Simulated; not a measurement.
# wB97X/def2-SVP run of C2H7BO (SMILES CCBO)

What is the electronic atomisation energy of C2H7BO at wB97X/def2-SVP? 

The results are computed with an electronic-structure code.

62 further runs of the same task are left out: 62 set aside as unsound or not needed.

### Step 1. The structure to begin with

The species is C2H7BO (11 atoms), meant as a singlet with charge 0. SMILES: `CCBO`. The coordinates come from a PBE0-D4/def2-TZVP relaxation. This is one conformer, not always the lowest.

Bond lengths: C1–C2 1.528 Å, C2–B3 1.569 Å, B3–O4 1.355 Å, C1–H5 1.093 Å, C1–H6 1.092 Å, C1–H7 1.093 Å, C2–H8 1.098 Å, C2–H9 1.101 Å, B3–H10 1.202 Å, O4–H11 0.962 Å. Some angles: C1–C2–B3 114.3°, C2–B3–O4 123.5°, C1–C2–H8 110.4°, C1–C2–H9 108.7°, B3–C2–H8 111.8°, B3–C2–H9 105.8°, C2–C1–H5 111.4°, C2–C1–H6 111.9°, C2–C1–H7 111.0°, C2–B3–H10 121.4°.

### Step 2. A single-point energy at wB97X/def2-SVP

The input, job.yaml:

```yaml
crystal:
  periodic: [false, false, false]
  atoms:
    - {symbol: C, position_ang: [-0.556200, 1.314000, 0.194100]}
    - {symbol: C, position_ang: [-0.148100, -0.126400, 0.498700]}
    - {symbol: B, position_ang: [0.844200, -0.749700, -0.545000]}
    - {symbol: O, position_ang: [0.775200, -2.034600, -0.968200]}
    - {symbol: H, position_ang: [-1.123600, 1.378600, -0.737900]}
    - {symbol: H, position_ang: [-1.178100, 1.737200, 0.986300]}
    - {symbol: H, position_ang: [0.322300, 1.954000, 0.082400]}
    - {symbol: H, position_ang: [-1.037300, -0.754700, 0.640300]}
    - {symbol: H, position_ang: [0.380300, -0.147700, 1.464300]}
    - {symbol: H, position_ang: [1.748300, -0.108300, -1.010000]}
    - {symbol: H, position_ang: [0.038500, -2.519500, -0.584400]}
basis:
  gaussian: {orbitals: def2-SVP}
hamiltonian: {xc: {name: wB97X}}
accuracy: high
output: {orbitals: {seedname: orbitals}}
```

Run with:

```sh
$ dft run job.yaml --threads 1 --pin off --max-ram 3480MiB --events-out events.jsonl --progress --plain --runs-dir runs
```

The log of the run:

```text
Warning: RAYON_NUM_THREADS=1 ignored (pool sized by the plan → 1); use --threads N
Functional definition: wB97X
  name "wB97X"
  parameter omega = 0.3/bohr
  parameter cx = 0.157706
  parameter cx1 = 0.726479
  parameter cx2 = 1.04760
  parameter cx3 = -5.70635
  parameter cx4 = 13.2794
  parameter css1 = -4.33879
  parameter css2 = 18.2308
  parameter css3 = -31.7430
  parameter css4 = 17.2901
  parameter cos1 = 2.37031
  parameter cos2 = -11.3995
  parameter cos3 = 6.58405
  parameter cos4 = -3.78132
  exchange = spin_sum(e_x_unif_sr(omega)*poly(b97_u_x, 1 - cx, cx1, cx2, cx3, cx4)) + cx*exact_x_sr(omega)
      + exact_x_lr(omega)
  correlation = spin_sum(e_c_pw_same_spin*poly(b97_u_same, 1, css1, css2, css3, css4))
      + integral(e_c_pw_opposite_spin*poly(b97_u_opposite, 1, cos1, cos2, cos3, cos4))
2238 factors; integrals over basis functions are off by at most 7.9e-9 eV
378 factors; integrals over basis functions are off by at most 2.5e-9 eV
mean field evaluation 1: about -4903.6370 eV, gradient 4.6e1 eV
mean field evaluation 2: about -4904.9104 eV, gradient 4.2e1 eV
mean field evaluation 4: about -4908.0696 eV, gradient 1.7e0 eV
mean field evaluation 8: about -4908.0790 eV, gradient 5.3e-2 eV
mean field evaluation 16: about -4908.0790 eV, gradient 2.8e-5 eV
mean field -4908.07901386 eV, -180.3685769438 hartree, gradient 9.3e-8 eV, S^2 0.000000; 0 other end points of the search recorded, 0 dependent functions left out
reference -4908.07901086 eV, -180.3685768335 hartree; 16, 16 occupied and 75, 75 virtual orbitals, 2238 factors
Total energy: -4908.07901086 eV, -180.3685768335 hartree
```

Run time: 26 s. Hardware: 1 thread of Arm Neoverse V1, shared host; peak memory 0.5 GiB.

### Step 3. The B atom at the same level

The input, molecule.yaml:

```yaml
crystal:
  periodic: [false, false, false]
  atoms:
    - symbol: B
      position_ang: [0.000000, 0.000000, 0.000000]
basis:
  gaussian:
    orbitals: def2-SVP
magnetization:
  spin_polarized: true
  initial_magnetization: 1
hamiltonian:
  xc: {name: wB97X}
accuracy: high
```

Run the same way, it converges to -24.62291 Eh (log not shown).

### Step 4. The C atom, same level

The input, run.yaml:

```yaml
crystal:
  periodic: [false, false, false]
  atoms:
    - {symbol: C, position_ang: [0.000000, 0.000000, 0.000000]}
basis:
  gaussian:
    orbitals: def2-SVP
magnetization:
  spin_polarized: true
  initial_magnetization: 2
hamiltonian:
  xc: {name: wB97X}
accuracy: high
```

Run the same way, it converges to -37.80174 Eh (log not shown).

### Step 5. The H atom at the same level

The input, run.yaml:

```yaml
basis:
  gaussian: {orbitals: def2-SVP}
crystal:
  periodic: [false, false, false]
  atoms:
    - {symbol: H, position_ang: [0.000000, 0.000000, 0.000000]}
magnetization: {spin_polarized: true, initial_magnetization: 1}
hamiltonian: {xc: {name: wB97X}}
accuracy: high
```

Run the same way, it converges to -0.50060 Eh (log not shown).

### Step 6. The O atom, same level

The input, in.yaml:

```yaml
crystal:
  periodic: [false, false, false]
  atoms:
    - {symbol: O, position_ang: [0.000000, 0.000000, 0.000000]}
basis:
  gaussian: {orbitals: def2-SVP}
magnetization: {spin_polarized: true, initial_magnetization: 2}
hamiltonian: {xc: {name: wB97X}}
accuracy: high
```

Run the same way, it converges to -74.98253 Eh (log not shown).

### Step 7. What came out

Level: wB97X/def2-SVP.

```
                     quantity          value
       molecule: total energy  -180.36858 Eh
        molecule: HOMO energy      -10.67 eV
        molecule: LUMO energy        2.70 eV
      molecule: HOMO–LUMO gap       13.37 eV
         B atom: total energy   -24.62291 Eh
                 B atom: ⟨S²⟩          0.754
         C atom: total energy   -37.80174 Eh
                 C atom: ⟨S²⟩          2.005
         H atom: total energy    -0.50060 Eh
                 H atom: ⟨S²⟩          0.750
         O atom: total energy   -74.98253 Eh
                 O atom: ⟨S²⟩          2.003
electronic atomisation energy      45.046 eV
```

Taking the molecule apart into free atoms costs 45.05 eV (1039 kcal/mol), before zero-point energy and without spin-orbit coupling.
